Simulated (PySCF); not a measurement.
# NiN₃H₉ (+2): ligand-field states, part 2 of 2

PySCF 2.14.0. Atoms count from 0.

## (5) Ligand-field states: state-averaged CASSCF (pyramidal angle at 105°)

What the job is given:

```
{"job": {"kind": "lf", "basis": {"metal": "x2c-TZVPall", "ligand": "x2c-SVPall"}, "nevpt": true, "reuse": true}, "charge": 2, "metal": "Ni", "open_shell": "d8"}
Ni     0.000000     0.000000     0.000000
N      1.873896     0.000000    -0.502109
H      2.007033     0.000000    -1.513383
H      2.372883     0.816105    -0.148012
H      2.372883    -0.816105    -0.148012
N     -0.936948     1.622842    -0.502109
H     -1.003516     1.738141    -1.513383
H     -1.893209     1.646924    -0.148012
H     -0.479674     2.463029    -0.148012
N     -0.936948    -1.622842    -0.502109
H     -1.003516    -1.738141    -1.513383
H     -0.479674    -2.463029    -0.148012
H     -1.893209    -1.646924    -0.148012
```

With the program's defaults for keys left out, this is: state-averaged CASSCF of the metal d shell, SC-NEVPT2 on the averaged canonical orbitals, state-interaction spin-orbit coupling.

The log of the run:

```text
basis functions 135, electrons 56, active (8e, 5o)
start from the orbitals of the previous structure
stage 1: DIIS on the effective Fock matrix, level shift 0.30
cycle   1  E = -1686.0125477406  dE = -1.686e+03  max|g| = 1.277e+00
cycle   2  E = -1687.0174590382  dE = -1.005e+00  max|g| = 2.752e-01
cycle   3  E = -1687.0940265483  dE = -7.657e-02  max|g| = 9.544e-02
cycle   4  E = -1687.0702104300  dE =  2.382e-02  max|g| = 1.039e-01
cycle   5  E = -1687.0526943763  dE =  1.752e-02  max|g| = 1.048e-01
cycle   6  E = -1687.0709258351  dE = -1.823e-02  max|g| = 8.911e-02
cycle   7  E = -1687.0965933747  dE = -2.567e-02  max|g| = 5.469e-02
cycle   8  E = -1687.1070904924  dE = -1.050e-02  max|g| = 2.629e-02
cycle   9  E = -1687.1016910012  dE =  5.399e-03  max|g| = 4.421e-02
cycle  10  E = -1687.0989087766  dE =  2.782e-03  max|g| = 5.235e-02
cycle  11  E = -1687.0998020153  dE = -8.932e-04  max|g| = 4.991e-02
cycle  12  E = -1687.1018385439  dE = -2.037e-03  max|g| = 3.863e-02
cycle  13  E = -1687.1036702799  dE = -1.832e-03  max|g| = 3.524e-02
cycle  14  E = -1687.1016873785  dE =  1.983e-03  max|g| = 4.758e-02
cycle  15  E = -1687.0963422007  dE =  5.345e-03  max|g| = 6.458e-02
stage 2: quasi-Newton rotations from the point of smallest gradient
cycle  17  E = -1687.1092351638  dE = -2.145e-03  max|g| = 2.809e-02
cycle  18  E = -1687.1094505999  dE = -2.154e-04  max|g| = 1.817e-02
cycle  19  E = -1687.1095710975  dE = -1.205e-04  max|g| = 5.390e-04
cycle  20  E = -1687.1095719935  dE = -8.960e-07  max|g| = 2.188e-04
cycle  21  E = -1687.1095720939  dE = -1.004e-07  max|g| = 4.998e-05
cycle  22  E = -1687.1095720990  dE = -5.090e-09  max|g| = 1.973e-05
cycle  23  E = -1687.1095720996  dE = -6.075e-10  max|g| = 2.738e-06
converged average energy = -1687.1095720996

 mult deg   label        CASSCF/cm-1   NEVPT2/cm-1
   3   1   3A2                 0.0           0.0
   3   2   3E               3194.7        4847.7
   3   1   3A1              3226.4        5043.6
   3   2   3E               5553.4        8030.0
   3   1   3A2              8011.0       11619.6
   1   2   1E              16839.7       14800.4
   1   1   1A1             17557.4       16496.4
   3   1   3A2             19816.2       18687.3
   1   2   1E              20326.7       20141.0
   1   2   1E              23919.1       23274.7
   3   2   3E              25531.3       25650.8
   1   1   1A1             26758.6       25828.5
   1   1   1A2             27107.4       26628.6
   1   2   1E              31383.7       32565.5
   1   2   1E              32811.1       34175.9
   1   1   1A1             33235.4       34619.9
   1   1   1A1             65112.8       59131.7

spin-orbit levels / cm-1
      0.00  x2  3A2 0.97
     33.47  x1  3A2 0.98
   4306.14  x1  3E 0.74 3A1 0.24
   4613.22  x2  3E 0.68 3A1 0.28 3E 0.03
   4684.37  x1  3E 0.96
   5162.54  x2  3E 0.90 3E 0.06 3A1 0.04
   5486.78  x2  3A1 0.65 3E 0.30
   5487.02  x1  3A1 0.75 3E 0.25
   8065.22  x1  3E 0.93 3A2 0.05
   8170.44  x2  3E 0.93 3E 0.04
   8323.70  x1  3E 0.98
   8350.52  x2  3E 0.92 3E 0.07
  11887.51  x1  3A2 0.93 3E 0.05
  11920.96  x2  3A2 0.96
  14980.76  x2  1E 0.95
  16641.84  x1  1A1 0.89 3A2 0.07
  18908.05  x2  3A2 0.96
  19007.87  x1  3A2 0.92 1A1 0.08
  20245.50  x2  1E 0.96
  23479.83  x2  1E 0.98
  25650.04  x2  3E 0.97
  25886.60  x2  3E 0.98
  25942.80  x1  1A1 0.69 3E 0.31
  26137.56  x1  3E 1.00
  26214.95  x1  3E 0.68 1A1 0.31
  26824.97  x1  1A2 1.00
  32773.97  x2  1E 1.00
  34371.63  x2  1E 1.00
  34813.79  x1  1A1 1.00
  59377.33  x1  1A1 1.00
```

Wall time 4.2 s (1 thread of Arm Neoverse V2, shared host); peak memory 0.3 GiB.

From this job:

| quantity | value |
| --- | --- |
| spin-orbit constant ζ | 639 cm⁻¹ |

Powder susceptibility:

| T (K) | χT (cm³ K/mol) | μ(eff) |
| --- | --- | --- |
| 2 | 0.879 | 2.65 |
| 20 | 1.279 | 3.20 |
| 100 | 1.476 | 3.44 |
| 300 | 1.548 | 3.52 |

## (6) Ligand-field states: state-averaged CASSCF (pyramidal angle at 110°)

What the job is given:

```
{"job": {"kind": "lf", "basis": {"metal": "x2c-TZVPall", "ligand": "x2c-SVPall"}, "nevpt": true, "reuse": true}, "charge": 2, "metal": "Ni", "open_shell": "d8"}
Ni     0.000000     0.000000     0.000000
N      1.823004     0.000000    -0.663519
H      1.867495     0.000000    -1.682548
H      2.350953     0.816105    -0.354259
H      2.350953    -0.816105    -0.354259
N     -0.911502     1.578768    -0.663519
H     -0.933748     1.617299    -1.682548
H     -1.882244     1.627933    -0.354259
H     -0.468709     2.444038    -0.354259
N     -0.911502    -1.578768    -0.663519
H     -0.933748    -1.617299    -1.682548
H     -0.468709    -2.444038    -0.354259
H     -1.882244    -1.627933    -0.354259
```

Level: state-averaged CASSCF of the metal d shell, SC-NEVPT2 on the averaged canonical orbitals, state-interaction spin-orbit coupling.

The log of the run:

```text
basis functions 135, electrons 56, active (8e, 5o)
start from the orbitals of the previous structure
stage 1: DIIS on the effective Fock matrix, level shift 0.30
cycle   1  E = -1685.9482736215  dE = -1.686e+03  max|g| = 1.263e+00
cycle   2  E = -1687.0081245651  dE = -1.060e+00  max|g| = 2.873e-01
cycle   3  E = -1687.0867670110  dE = -7.864e-02  max|g| = 9.320e-02
cycle   4  E = -1687.0641353464  dE =  2.263e-02  max|g| = 9.777e-02
cycle   5  E = -1687.0484738060  dE =  1.566e-02  max|g| = 9.414e-02
cycle   6  E = -1687.0681231713  dE = -1.965e-02  max|g| = 7.933e-02
cycle   7  E = -1687.0926194345  dE = -2.450e-02  max|g| = 4.586e-02
cycle   8  E = -1687.0999159690  dE = -7.297e-03  max|g| = 2.349e-02
cycle   9  E = -1687.0948555427  dE =  5.060e-03  max|g| = 4.401e-02
cycle  10  E = -1687.0923086954  dE =  2.547e-03  max|g| = 5.082e-02
cycle  11  E = -1687.0920950805  dE =  2.136e-04  max|g| = 5.045e-02
cycle  12  E = -1687.0934895240  dE = -1.394e-03  max|g| = 4.576e-02
cycle  13  E = -1687.0951980563  dE = -1.709e-03  max|g| = 3.920e-02
cycle  14  E = -1687.0937045290  dE =  1.494e-03  max|g| = 4.661e-02
cycle  15  E = -1687.0828556030  dE =  1.085e-02  max|g| = 7.696e-02
stage 2: quasi-Newton rotations from the point of smallest gradient
cycle  17  E = -1687.1021271906  dE = -2.211e-03  max|g| = 1.621e-02
cycle  18  E = -1687.1021774018  dE = -5.021e-05  max|g| = 1.478e-02
cycle  19  E = -1687.1022538550  dE = -7.645e-05  max|g| = 4.897e-04
cycle  20  E = -1687.1022544126  dE = -5.576e-07  max|g| = 2.050e-04
cycle  21  E = -1687.1022544896  dE = -7.694e-08  max|g| = 3.301e-05
cycle  22  E = -1687.1022544918  dE = -2.237e-09  max|g| = 1.032e-05
cycle  23  E = -1687.1022544920  dE = -2.319e-10  max|g| = 2.721e-06
converged average energy = -1687.1022544920

 mult deg   label        CASSCF/cm-1   NEVPT2/cm-1
   3   1   3A2                 0.0           0.0
   3   1   3A1              4160.1        6358.8
   3   2   3E               4289.2        6395.7
   3   2   3E               6910.6        9967.9
   3   1   3A2              9653.7       14162.7
   1   2   1E              17080.6       15107.6
   1   1   1A1             19109.8       18683.3
   3   1   3A2             21054.2       20147.3
   1   2   1E              21488.0       21807.5
   1   2   1E              26118.8       26127.5
   1   1   1A1             27241.0       26345.5
   3   2   3E              26236.7       26748.5
   1   1   1A2             28046.0       27943.0
   1   2   1E              31945.6       33540.0
   1   2   1E              33687.5       35575.4
   1   1   1A1             34257.6       36225.6
   1   1   1A1             66161.8       60701.3

spin-orbit levels / cm-1
      0.00  x2  3A2 0.98
     23.71  x1  3A2 0.98
   5899.20  x1  3E 0.59 3A1 0.39
   6074.46  x2  3E 0.56 3A1 0.41
   6339.39  x1  3E 0.97
   6538.42  x2  3E 0.90 3A1 0.06 3E 0.04
   6810.83  x2  3A1 0.51 3E 0.45
   6840.29  x1  3A1 0.60 3E 0.40
   9856.17  x1  3E 0.95 3A2 0.04
  10084.38  x2  3E 0.94 3E 0.03
  10084.57  x1  3E 0.98
  10364.77  x2  3E 0.94 3E 0.05
  14347.19  x2  3A2 0.91 1E 0.07
  14379.18  x1  3A2 0.94 3E 0.03
  15373.06  x2  1E 0.89 3A2 0.06
  18644.52  x1  1A1 0.81 3A2 0.16
  20304.69  x2  3A2 0.96
  20554.78  x1  3A2 0.84 1A1 0.16
  21868.94  x2  1E 0.94 3E 0.03
  26240.51  x2  1E 0.90 3E 0.09
  26480.79  x1  1A1 0.95 3E 0.05
  26737.87  x2  3E 0.97 1E 0.03
  27003.81  x2  3E 0.90 1E 0.09
  27199.47  x1  3E 1.00
  27234.55  x1  3E 0.95 1A1 0.05
  28108.58  x1  1A2 1.00
  33716.75  x2  1E 1.00
  35739.93  x2  1E 1.00
  36387.23  x1  1A1 1.00
  60913.93  x1  1A1 1.00
```

Wall time 4.2 s (1 thread of Arm Neoverse V2, shared host); peak memory 0.3 GiB.

Key values:

| quantity | value |
| --- | --- |
| spin-orbit constant ζ | 640 cm⁻¹ |

Powder susceptibility:

| T (K) | χT (cm³ K/mol) | μ(eff) |
| --- | --- | --- |
| 2 | 0.822 | 2.56 |
| 20 | 1.257 | 3.17 |
| 100 | 1.384 | 3.33 |
| 300 | 1.441 | 3.39 |

## (7) The runs side by side

From the NEVPT2 states (cm⁻¹; the spread is that of the fitted one-electron ligand-field levels):

| step | setting | ground state | next state | orbital spread | Racah B | ζ | μ(eff), 300 K |
| --- | --- | --- | --- | --- | --- | --- | --- |
| 2 | as given | 3F | 3F at 42 | 6149 | 1124 | 638 | 4.80 |
| 3 | pyramidal angle at 95 | 3A2 | 3E at 1082 | 6152 | 1124 | 638 | 4.43 |
| 4 | pyramidal angle at 100 | 3A2 | 3E at 3037 | 6419 | 1115 | 638 | 3.77 |
| 5 | pyramidal angle at 105 | 3A2 | 3E at 4848 | 6824 | 1101 | 639 | 3.52 |
| 6 | pyramidal angle at 110 | 3A2 | 3A1 at 6359 | 7216 | 1088 | 640 | 3.39 |

## (8) What came out

The summary covers parts 1 to 2.

```
                                                         quantity       value
            spin-orbit constant ζ (step 2, state-averaged CASSCF)    638 cm⁻¹
ground multiplicity, μ(eff) at 300 K (step 2, 3 donors at 1.94 Å)  3, 4.80 μB
ground multiplicity, μ(eff) at 300 K (step 3, 3 donors at 1.94 Å)  3, 4.43 μB
ground multiplicity, μ(eff) at 300 K (step 4, 3 donors at 1.94 Å)  3, 3.77 μB
ground multiplicity, μ(eff) at 300 K (step 5, 3 donors at 1.94 Å)  3, 3.52 μB
ground multiplicity, μ(eff) at 300 K (step 6, 3 donors at 1.94 Å)  3, 3.39 μB
```

What this shows: In step 2, χT goes from 0.26 at 2 K to 2.88 cm³ K/mol at 300 K, as higher levels fill or mix in. The spread of the ligand-field levels runs from 6149 cm⁻¹ (as given) to 7216 cm⁻¹ (pyramidal angle at 110); μ(eff) at 300 K: 3.39 to 4.80 μB.
